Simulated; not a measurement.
# ReAu2: one candidate structure, part 2 of 4

Aim: relax ReAu2 from this start, tetragonal zirconia type (P4_2/nmc, No. 137), and see where it ends.

DFT PBE, scalar-relativistic, plane waves, PAW. The steps go on from the part before.

### Step 3. Coarse relaxation (candidate A)

Contents of input.yaml:

```yaml
crystal:
  lattice:
    - [4.235115688, 0.0, 0.0]
    - [0.0, 4.235115688, 0.0]
    - [0.0, 0.0, 6.0969366583]
  atoms:
    - { symbol: Re, position: [0.0, 0.0, 0.0] }
    - { symbol: Re, position: [0.5, 0.5, 0.5] }
    - { symbol: Au, position: [0.0, 0.5, 0.203] }
    - { symbol: Au, position: [0.0, 0.5, 0.703] }
    - { symbol: Au, position: [0.5, 0.0, 0.297] }
    - { symbol: Au, position: [0.5, 0.0, 0.797] }
basis:
  ecutwfc: 420
kpoints:
  mp_grid: { grid: [4, 4, 4] }
hamiltonian:
  xc: pbe
scf:
  occupations: { method: gaussian, width: 0.1 }
  lower_state_search: "off"
output:
  forces: true
  stress: true
  eigenvalues: true
relax:
  adjacent_minimum: "off"
  f_tol: 0.04
  max_steps: 70
  cell: { stress_tol: 0.4 }
```

Launch:

```bash
$ dft run input.yaml --threads 1 --pin off --max-ram 2560MiB --backend cpu --events-out ev --progress --plain --runs-dir out
```

Log:

```text
Warning: RAYON_NUM_THREADS=1 ignored (pool sized by the plan → 1); use --threads N
Engine: dft, aarch64-unknown-linux-gnu
Pseudopotentials: kind: paw
Pseudopotential: Re, paw, valence charge 15, recommended cutoff 420 eV (normal), Re.paw
Pseudopotential: Au, paw, valence charge 19, recommended cutoff 420 eV (normal), Au.paw
Functional definition: PBE
  parameter kappa = 0.804
  parameter beta = 0.06672455060314922
  exchange = pbe_x(kappa = kappa, mu = beta*pi^2/3)
  correlation = pbe_c(beta = beta)
Crystal: 6 atoms, lattice volume = 109.356 Å³
Basis set: ecut = 420 eV, 2141 PW (Γ), exchange–correlation on 60×60×90 points (8 copies of the dense FFT grid, shifted against one another)
Bands: 64, of which v1, the nominal top of the filled ones, is band 53 counted from 1 (52 counted from 0)
Symmetry: 16 space group operations
Space group: P42/nmc (ITA 137), of the structure as read, at distance tolerance 4.8e-5 Å
k-points: 18 of 64
Non-local potential: Re, projectors of the file, l = 0: 3, l = 1: 2, l = 2: 2, l = 3: 1
Non-local potential: Au, projectors of the file, l = 0: 3, l = 1: 2, l = 2: 2, l = 3: 1
PAW form: soft (Blöchl's): semilocal exchange-correlation on the pseudo side does not see the compensation charge
PAW one-centre angular grid: Re, 590 points (default); XC on 64 Gauss nodes
PAW one-centre angular grid: Au, 590 points (default); XC on 64 Gauss nodes
Initial density: superposition of atomic densities (neutral atoms: chi_scale 0, normalization atom), corrected by the library's trained network
Initial wavefunctions: pseudopotential atomic-orbital guess
Functional: x = pbe(κ = 0.804, μ = 0.2195149727645171), c = pbe(β = 0.06672455060314922)
SCF iter   1: F=—  HF=-74325.955049 eV  |F-HF|=—  |Δ(HF+E_count)|=         —  Δρ=9.20e-3  dr2=4.75e-2  ethr=1.77e-3  ⟨swp⟩=5.7  Hψ=3956  notcnv=0  defer=5
preconditioner: auto → LDOS  [metal: Δε(μ)=0.074 eV  Ē_g=7.970 eV  σ=0.100 eV  W_gap=0.40  n_scr=36 (ndim 8)  ℏωp=27.0 eV  f_vac=0.030  D(μ)=6.83/eV (n_scr^D=66)  β→1.0]
SCF iter   2: F=—  HF=-74325.955191 eV  |F-HF|=—  |Δ(HF+E_count)|=   1.42e-4  Δρ=6.00e-3  dr2=2.45e-2  ethr=4.48e-5  ⟨swp⟩=2.0  Hψ=2258  notcnv=0  defer=16
SCF iter   3: F=—  HF=-74325.947860 eV  |F-HF|=—  |Δ(HF+E_count)|=   7.33e-3  Δρ=1.04e-3  dr2=9.03e-4  ethr=2.31e-5  ⟨swp⟩=2.0  Hψ=1951  notcnv=0  defer=16
SCF iter   4: F=—  HF=-74325.947725 eV  |F-HF|=—  |Δ(HF+E_count)|=   1.35e-4  Δρ=1.82e-4  dr2=5.31e-5  ethr=8.52e-7  ⟨swp⟩=2.4  Hψ=1598  notcnv=0  defer=16
SCF iter   5: F=—  HF=-74325.947781 eV  |F-HF|=—  |Δ(HF+E_count)|=   5.52e-5  Δρ=5.51e-5  dr2=4.76e-6  ethr=5.01e-8  ⟨swp⟩=2.2  Hψ=1556  notcnv=0  defer=16
SCF iter   6: F=—  HF=-74325.947780 eV  |F-HF|=—  |Δ(HF+E_count)|=   6.15e-7  Δρ=1.84e-5  dr2=4.26e-7  ethr=4.49e-9  ⟨swp⟩=2.1  Hψ=1609  notcnv=0  defer=16
SCF iter   7: F=-74325.947780 eV  HF=-74325.947780 eV  |F-HF|=3.62e-9  |Δ(HF+E_count)|=   9.71e-8  Δρ=5.22e-6  dr2=2.73e-8  ethr=9.43e-11  ⟨swp⟩=9.1  Hψ=4408  notcnv=0
SCF 1 converged in 7 iterations: F = -74325.947780 eV  dr2 = 2.73e-8
relax step   1: F+E_penalty+E_count = -74325.94777991 eV  Δ(F+E_penalty+E_count) = +0.000e0 eV  max|allowed force component| = 1.273e0 eV/Å  Δτ_max = 0.0000 Å  P = +22.333 GPa  Ω = 109.356 Å³  (7 SCF iters, dr2 threshold 1.00e-7 eV, accepted)
Crystal: 6 atoms, lattice volume = 124.923 Å³
Basis set: ecut = 420 eV, 2461 PW (Γ), exchange–correlation on 60×60×90 points (8 copies of the dense FFT grid, shifted against one another)
Initial density: handed on by an earlier stage of this run
Initial wavefunctions: those handed on with the density
iter 1 solved again at ethr=2.52e-3 eV; its pass at ethr=3.10e-3 eV (dr2=2.67e0 eV) is discarded
SCF iter   1: F=—  HF=-74327.269522 eV  |F-HF|=—  |Δ(HF+E_count)|=         —  Δρ=3.28e-2  dr2=2.68e0  ethr=2.52e-3  ⟨swp⟩=1.1  Hψ=5579  notcnv=0
preconditioner: auto → LDOS  [metal: Δε(μ)=0.007 eV  Ē_g=7.260 eV  σ=0.100 eV  W_gap=0.04  n_scr=36 (ndim 8)  ℏωp=25.3 eV  f_vac=0.044  D(μ)=8.05/eV (n_scr^D=90)  β→1.0]
SCF iter   2: F=—  HF=-74326.880757 eV  |F-HF|=—  |Δ(HF+E_count)|=   3.89e-1  Δρ=1.46e-2  dr2=2.94e-1  ethr=2.52e-3  ⟨swp⟩=2.6  Hψ=1657  notcnv=0
SCF iter   3: F=—  HF=-74326.874245 eV  |F-HF|=—  |Δ(HF+E_count)|=   6.51e-3  Δρ=1.49e-2  dr2=2.05e-1  ethr=2.78e-4  ⟨swp⟩=2.2  Hψ=2140  notcnv=0  defer=47
SCF iter   4: F=—  HF=-74326.822167 eV  |F-HF|=—  |Δ(HF+E_count)|=   5.21e-2  Δρ=2.36e-3  dr2=3.93e-3  ethr=1.93e-4  ⟨swp⟩=2.8  Hψ=1989  notcnv=0  defer=47
SCF iter   5: F=—  HF=-74326.821845 eV  |F-HF|=—  |Δ(HF+E_count)|=   3.22e-4  Δρ=4.75e-4  dr2=2.19e-4  ethr=3.71e-6  ⟨swp⟩=2.6  Hψ=1868  notcnv=0  defer=47
SCF iter   6: F=—  HF=-74326.821865 eV  |F-HF|=—  |Δ(HF+E_count)|=   2.02e-5  Δρ=1.02e-4  dr2=7.27e-6  ethr=2.07e-7  ⟨swp⟩=2.0  Hψ=1634  notcnv=0  defer=47
SCF iter   7: F=-74326.821872 eV  HF=-74326.821871 eV  |F-HF|=2.32e-7  |Δ(HF+E_count)|=   6.19e-6  Δρ=1.94e-5  dr2=2.30e-7  ethr=5.66e-10  ⟨swp⟩=9.6  Hψ=4828  notcnv=0
SCF 2 converged in 7 iterations: F = -74326.821872 eV  dr2 = 2.30e-7
relax step   2: F+E_penalty+E_count = -74326.82187158 eV  Δ(F+E_penalty+E_count) = -8.741e-1 eV  max|allowed force component| = 3.694e-1 eV/Å  Δτ_max = 0.0571 Å  P = -4.323 GPa  Ω = 124.923 Å³  energy of the carried Pulay correction = -8.044e-3 eV  (7 SCF iters, dr2 threshold 6.00e-7 eV, accepted)
Crystal: 6 atoms, lattice volume = 121.466 Å³
Basis set: ecut = 420 eV, 2381 PW (Γ), exchange–correlation on 60×60×90 points (8 copies of the dense FFT grid, shifted against one another)
iter 1 solved again at ethr=1.39e-4 eV; its pass at ethr=3.10e-3 eV (dr2=1.48e-1 eV) is discarded
SCF iter   1: F=—  HF=-74326.982769 eV  |F-HF|=—  |Δ(HF+E_count)|=         —  Δρ=1.03e-2  dr2=1.43e-1  ethr=1.39e-4  ⟨swp⟩=1.2  Hψ=4814  notcnv=0
preconditioner: auto → LDOS  [metal: Δε(μ)=0.017 eV  Ē_g=7.116 eV  σ=0.100 eV  W_gap=0.09  n_scr=36 (ndim 8)  ℏωp=25.7 eV  f_vac=0.041  D(μ)=9.92/eV (n_scr^D=122)  β→1.0]
SCF iter   2: F=—  HF=-74326.968332 eV  |F-HF|=—  |Δ(HF+E_count)|=   1.44e-2  Δρ=6.89e-3  dr2=6.58e-2  ethr=1.35e-4  ⟨swp⟩=2.3  Hψ=1927  notcnv=0
SCF iter   3: F=—  HF=-74326.952173 eV  |F-HF|=—  |Δ(HF+E_count)|=   1.62e-2  Δρ=2.72e-3  dr2=1.22e-2  ethr=6.21e-5  ⟨swp⟩=2.0  Hψ=1665  notcnv=0
SCF iter   4: F=—  HF=-74326.950333 eV  |F-HF|=—  |Δ(HF+E_count)|=   1.84e-3  Δρ=1.27e-3  dr2=2.45e-3  ethr=1.15e-5  ⟨swp⟩=1.1  Hψ=1154  notcnv=0
SCF iter   5: F=—  HF=-74326.949856 eV  |F-HF|=—  |Δ(HF+E_count)|=   4.76e-4  Δρ=3.06e-4  dr2=1.49e-4  ethr=2.31e-6  ⟨swp⟩=2.7  Hψ=2037  notcnv=0
SCF iter   6: F=—  HF=-74326.949873 eV  |F-HF|=—  |Δ(HF+E_count)|=   1.62e-5  Δρ=5.85e-5  dr2=3.25e-6  ethr=1.41e-7  ⟨swp⟩=1.7  Hψ=1195  notcnv=0
SCF iter   7: F=-74326.949873 eV  HF=-74326.949873 eV  |F-HF|=5.41e-8  |Δ(HF+E_count)|=   8.75e-7  Δρ=9.02e-6  dr2=3.89e-8  ethr=5.66e-10  ⟨swp⟩=6.0  Hψ=4390  notcnv=0
SCF 3 converged in 7 iterations: F = -74326.949873 eV  dr2 = 3.89e-8
relax step   3: F+E_penalty+E_count = -74326.94987345 eV  Δ(F+E_penalty+E_count) = -1.280e-1 eV  max|allowed force component| = 2.253e-1 eV/Å  Δτ_max = 0.0550 Å  P = -1.162 GPa  Ω = 121.466 Å³  energy of the carried Pulay correction = -6.350e-3 eV  (7 SCF iters, dr2 threshold 6.00e-7 eV, accepted)
[... 12 lines left out ...]
relax step   4: F+E_penalty+E_count = -74326.98972936 eV  Δ(F+E_penalty+E_count) = -3.986e-2 eV  max|allowed force component| = 9.125e-2 eV/Å  Δτ_max = 0.0524 Å  P = +0.967 GPa  Ω = 119.388 Å³  energy of the carried Pulay correction = -5.309e-3 eV  (7 SCF iters, dr2 threshold 6.00e-7 eV, accepted)
[... 12 lines left out ...]
relax step   5: F+E_penalty+E_count = -74326.99679716 eV  Δ(F+E_penalty+E_count) = -7.068e-3 eV  max|allowed force component| = 1.605e-2 eV/Å  Δτ_max = 0.0895 Å  P = -0.634 GPa  Ω = 120.257 Å³  energy of the carried Pulay correction = -5.747e-3 eV  (7 SCF iters, dr2 threshold 6.00e-7 eV, accepted)
[... 12 lines left out ...]
relax step   6: F+E_penalty+E_count = -74327.00562511 eV  Δ(F+E_penalty+E_count) = -8.828e-3 eV  max|allowed force component| = 5.262e-3 eV/Å  Δτ_max = 0.0289 Å  P = +0.082 GPa  Ω = 119.763 Å³  energy of the carried Pulay correction = -5.498e-3 eV  (7 SCF iters, dr2 threshold 6.00e-7 eV, accepted)
[... 12 lines left out ...]
relax step   7: F+E_penalty+E_count = -74327.00753885 eV  Δ(F+E_penalty+E_count) = -1.914e-3 eV  max|allowed force component| = 7.504e-2 eV/Å  Δτ_max = 0.0389 Å  P = +0.698 GPa  Ω = 119.419 Å³  energy of the carried Pulay correction = -5.324e-3 eV  (7 SCF iters, dr2 threshold 5.45e-7 eV, accepted)
[... 11 lines left out ...]
relax step   8: F+E_penalty+E_count = -74327.01548573 eV  Δ(F+E_penalty+E_count) = -7.947e-3 eV  max|allowed force component| = 1.760e-3 eV/Å  Δτ_max = 0.0668 Å  P = -0.021 GPa  Ω = 119.747 Å³  energy of the carried Pulay correction = -5.490e-3 eV  (7 SCF iters, dr2 threshold 6.00e-7 eV, accepted)
Initial wavefunctions: pseudopotential atomic-orbital guess (no wavefunctions were taken with the density)
iter 1 solved again at ethr=1.11e-7 eV; its pass at ethr=3.10e-3 eV (dr2=1.18e-4 eV) is discarded
SCF iter   1: F=—  HF=-74327.014750 eV  |F-HF|=—  |Δ(HF+E_count)|=         —  Δρ=8.25e-4  dr2=2.65e-5  ethr=1.11e-7  ⟨swp⟩=3.9  Hψ=6761  notcnv=0
preconditioner: auto → LDOS  [metal: Δε(μ)=0.008 eV  Ē_g=7.187 eV  σ=0.100 eV  W_gap=0.05  n_scr=36 (ndim 8)  ℏωp=25.8 eV  f_vac=0.042  D(μ)=15.52/eV (n_scr^D=228)  β→1.0]
SCF iter   2: F=—  HF=-74327.020242 eV  |F-HF|=—  |Δ(HF+E_count)|=   5.49e-3  Δρ=4.75e-5  dr2=2.01e-6  ethr=2.50e-8  ⟨swp⟩=2.0  Hψ=2052  notcnv=0
SCF iter   3: F=—  HF=-74327.020241 eV  |F-HF|=—  |Δ(HF+E_count)|=   7.95e-7  Δρ=2.17e-5  dr2=8.36e-7  ethr=1.90e-9  ⟨swp⟩=2.1  Hψ=2056  notcnv=0
SCF iter   4: F=—  HF=-74327.020241 eV  |F-HF|=—  |Δ(HF+E_count)|=   1.25e-7  Δρ=1.23e-5  dr2=2.99e-7  ethr=7.89e-10  ⟨swp⟩=2.1  Hψ=1669  notcnv=0
SCF iter   5: F=—  HF=-74327.020241 eV  |F-HF|=—  |Δ(HF+E_count)|=   6.37e-9  Δρ=9.20e-6  dr2=1.07e-7  ethr=2.82e-10  ⟨swp⟩=1.1  Hψ=1154  notcnv=0
SCF iter   6: F=—  HF=-74327.020241 eV  |F-HF|=—  |Δ(HF+E_count)|=   2.77e-8  Δρ=3.11e-6  dr2=1.77e-8  ethr=1.01e-10  ⟨swp⟩=1.3  Hψ=1161  notcnv=0
SCF iter   7: F=-74327.020241 eV  HF=-74327.020241 eV  |F-HF|=6.40e-10  |Δ(HF+E_count)|=   2.34e-9  Δρ=8.86e-7  dr2=1.61e-9  ethr=3.62e-12  ⟨swp⟩=3.1  Hψ=3893  notcnv=0
SCF 9 converged in 7 iterations: F = -74327.020241 eV  dr2 = 1.61e-9
relax step   9: F+E_penalty+E_count = -74327.02024073 eV  Δ(F+E_penalty+E_count) = -4.755e-3 eV  max|allowed force component| = 1.659e-3 eV/Å  Δτ_max = 0.0000 Å  P = -0.036 GPa  Ω = 119.747 Å³  stress off target by 1.93e-1 GPa  SCF on the basis re-selected at this cell (its energy is not comparable with the rows above)  (7 SCF iters)
basis re-selected at this cell: Δ(F+E_penalty+E_count) = -4.755e-3 eV, ΔP = -0.015 GPa vs the last step (what re-selecting the basis moved, of the pressure what is left beyond the Pulay correction that the steps carried, after the strain that the cell walked since its last selection, with what the two solves' SCF thresholds leave and, on support functions, any second-order correction that the steps lacked; it is no measure of the basis error at this ecutwfc). This SCF's stress stands 1.93e-1 GPa from its target on what of the cell is left free (relax.cell.stress_tol is 4.00e-1 GPa) and its largest allowed force component is 1.66e-3 eV/Å (relax.f_tol is 4.00e-2 eV/Å): within both
SCF converged after 7 iterations
Free energy (F): -74327.020241 eV
Harris-Foulkes:  -74327.020241 eV  (|F-HF|=6.40e-10)
Internal energy: -74326.942669 eV  (E = F + TS)
E sigma→0 (E₀):  -74326.981455 eV
Entropy (-TS):   -0.077572 eV (-12.929 meV/atom)
Fermi energy:    17.185565 eV
--- Per-component energies (eV) ---
  E_band       = -1486.286416
  E_kinetic    = 3487.297149
  E_local      = -10742.319823  (includes V_loc(G=0)·N_el)
  E_nonlocal   = 390.523697
  E_hartree    = 4403.479552
  E_xc         = -1714.100478
  E_vxc        = -1701.538405  (∫ρ·V_xc dr)
  E_paw        = -56140.711700  (= ΣΔE_a)
  E_vpaw       = -1727.211147  (= ΣTr[D̂ρ^β])
  E_aug_tail   = 0.005327  (compensation charges beyond the density's cutoff)
  E_ewald      = -14011.116392
  E_smearing   = -0.077572  (= −TS)
  E_closure    = -0.000000  (closes the sum)
  Σ components = -74327.020241   (vs F -74327.020241, Δ=0.00e0)
--- Forces (eV/Å), atoms counted from 1 ---
  atom   1  Re     0.00000000     0.00000000     0.00000000
  atom   2  Re     0.00000000     0.00000000    -0.00000000
  atom   3  Au     0.00000000     0.00000000     0.00165925
  atom   4  Au     0.00000000     0.00000000     0.00165925
  atom   5  Au     0.00000000     0.00000000    -0.00165925
  atom   6  Au     0.00000000     0.00000000    -0.00165925
  max |Σ_I F_I| component: 5.20e-18 eV/Å
--- Stress (GPa, compression-positive) ---
        0.042041       0.000000       0.000000
        0.000000       0.042041       0.000000
        0.000000       0.000000      -0.192647
  P = ⅓ Tr σ = -0.0362 GPa (-0.362 kbar)
--- Band table (eV; the first three rows and the last of 18) ---
  k-point 0: bands = ["-88.9876", "-88.9860", "-88.9855", "-88.9840", "-63.1361", "-63.1360", "-40.4397", "-40.4397", "-40.4286", "-40.4223", "-40.4007", "-40.4007", "-40.3969", "-40.3969", "-40.3721", "-40.3649", "-40.3579", "-40.3579", "-25.0342", "-25.0342", "-25.0320", "-25.0320", "-25.0073", "-25.0005", "8.2109", "10.4983", "10.5317", "10.6860", "10.6973", "10.9800", "11.5108", "11.5189", "11.5189", "11.6211", "11.9086", "11.9086", "12.5317", "12.5511", "12.5511", "12.6766", "12.6766", "13.2533", "13.3841", "14.1647", "14.2177", "14.3526", "15.1176", "15.6617", "15.6617", "15.7305", "15.8334", "16.1846", "17.4865", "17.5456", "17.5559", "17.5559", "17.9456", "17.9456", "18.4940", "21.3461", "22.6766", "24.9772", "25.2093", "25.5888"]
  k-point 1: bands = ["-88.9874", "-88.9863", "-88.9853", "-88.9842", "-63.1361", "-63.1360", "-40.4396", "-40.4396", "-40.4204", "-40.4139", "-40.4007", "-40.4007", "-40.3969", "-40.3969", "-40.3804", "-40.3733", "-40.3579", "-40.3579", "-25.0339", "-25.0339", "-25.0323", "-25.0323", "-25.0063", "-25.0015", "8.5200", "10.2107", "10.7970", "10.8605", "10.8756", "10.9922", "11.3664", "11.5099", "11.5657", "11.5657", "11.8295", "11.8295", "12.3935", "12.4405", "12.6454", "12.6454", "12.7209", "12.7209", "13.3161", "13.7449", "14.1733", "14.2114", "15.2398", "15.6148", "15.6148", "15.7014", "16.4054", "16.4323", "16.4323", "16.6318", "17.3625", "17.4203", "19.2503", "19.5309", "19.5309", "21.7789", "22.6009", "23.9222", "23.9222", "24.3974"]
  k-point 2: bands = ["-88.9868", "-88.9868", "-88.9847", "-88.9847", "-63.1361", "-63.1361", "-40.4395", "-40.4395", "-40.4006", "-40.4006", "-40.4004", "-40.4004", "-40.3970", "-40.3970", "-40.3937", "-40.3937", "-40.3580", "-40.3580", "-25.0331", "-25.0331", "-25.0330", "-25.0330", "-25.0039", "-25.0039", "9.3371", "9.3371", "11.0604", "11.0604", "11.1716", "11.1716", "11.4800", "11.4800", "11.6659", "11.6659", "11.7052", "11.7052", "11.7533", "11.7533", "12.7409", "12.7409", "12.7640", "12.7640", "13.2589", "13.2589", "14.1933", "14.1933", "15.4992", "15.4992", "15.7148", "15.7148", "15.7631", "15.7631", "16.9020", "16.9020", "17.2023", "17.2023", "21.5665", "21.5665", "21.5990", "21.5990", "21.6553", "21.6553", "22.3348", "22.3348"]
  k-point 17: bands = ["-88.9858", "-88.9858", "-88.9858", "-88.9858", "-63.1362", "-63.1362", "-40.4306", "-40.4306", "-40.4286", "-40.4286", "-40.3978", "-40.3978", "-40.3978", "-40.3978", "-40.3676", "-40.3676", "-40.3670", "-40.3670", "-25.0366", "-25.0366", "-25.0366", "-25.0366", "-24.9979", "-24.9979", "10.7846", "10.7846", "10.7846", "10.7846", "10.8776", "10.8776", "11.4517", "11.4517", "11.9129", "11.9129", "12.3216", "12.3216", "12.3216", "12.3216", "12.4460", "12.4460", "12.4460", "12.4460", "13.0615", "13.0615", "14.8335", "14.8335", "15.1919", "15.1919", "15.1919", "15.1919", "15.3973", "15.3973", "17.4869", "17.4869", "17.8436", "17.8436", "18.0362", "18.0362", "18.0362", "18.0362", "18.8279", "18.8279", "26.6420", "26.6420"]
--- Relaxed structure (8 steps of the walk, 8 accepted, 1 SCFs on fresh bases) ---
  F+E_penalty+E_count = -74327.02024073 eV   max|allowed force component| = 1.659e-3 eV/Å   (the final SCF, on the basis selected at the relaxed cell)
  cell:  # Å, volume = 119.7469 Å³
    - [4.427507841552552, -1.7056569334551622e-33, 0.0]
    - [-1.7056569334551622e-33, 4.427507841552552, 0.0]
    - [0.0, 0.0, 6.108656872671578]
  atoms:
    - { symbol: Re, position: [-2.2559993132077944e-35, -1.1842516079830941e-36, 5.690475637844324e-19] }
    - { symbol: Re, position: [0.5, 0.5, 0.49999999999999994] }
    - { symbol: Au, position: [2.149416668489313e-35, 0.5, 0.24448937217779404] }
    - { symbol: Au, position: [1.296755510741484e-35, 0.5, 0.744489372177794] }
    - { symbol: Au, position: [0.5, 1.6579522511763042e-36, 0.25551062782220596] }
    - { symbol: Au, position: [0.5, 1.6579522511763042e-36, 0.7555106278222058] }
```

Wall time 74 s (1 thread of Arm Neoverse V2, shared host); peak memory 0.42 GiB.

Step by step:

| step | E - E(step 1) (eV/cell) | largest force component (eV/Å) | pressure (GPa) | volume (Å³) |
| --- | --- | --- | --- | --- |
| 1 | 0.0000 | 1.2727 | 22.33 | 109.36 |
| 2 | -0.8741 | 0.3694 | -4.32 | 124.92 |
| 3 | -1.0021 | 0.2253 | -1.16 | 121.47 |
| 4 | -1.0419 | 0.0913 | 0.97 | 119.39 |
| 5 | -1.0490 | 0.0161 | -0.63 | 120.26 |
| 6 | -1.0578 | 0.0053 | 0.08 | 119.76 |
| 7 | -1.0598 | 0.0750 | 0.70 | 119.42 |
| 8 | -1.0677 | 0.0018 | -0.02 | 119.75 |
| 9 | -1.0725 | 0.0017 | -0.04 | 119.75 |

Step 1 is the start. Step 9 repeats the geometry before it on a plane-wave basis chosen anew for that cell, so its energy need not be comparable with the rows above.

|  | before | after | change |
| --- | --- | --- | --- |
| a (Å) | 4.235 | 4.428 | +4.5 % |
| b (Å) | 4.235 | 4.428 | +4.5 % |
| c (Å) | 6.097 | 6.109 | +0.2 % |
| volume (Å³/atom) | 18.23 | 19.96 | +9.5 % |
| shortest distance (Å) | 2.453 | 2.670 | +8.9 % |
| space group (0.01 Å) | P4_2/nmc | P4_2/nmc | same |

Forces and stress were held to the start's 16 operations: a distortion of lower symmetry was not tested.

[end of part 2 of 4]
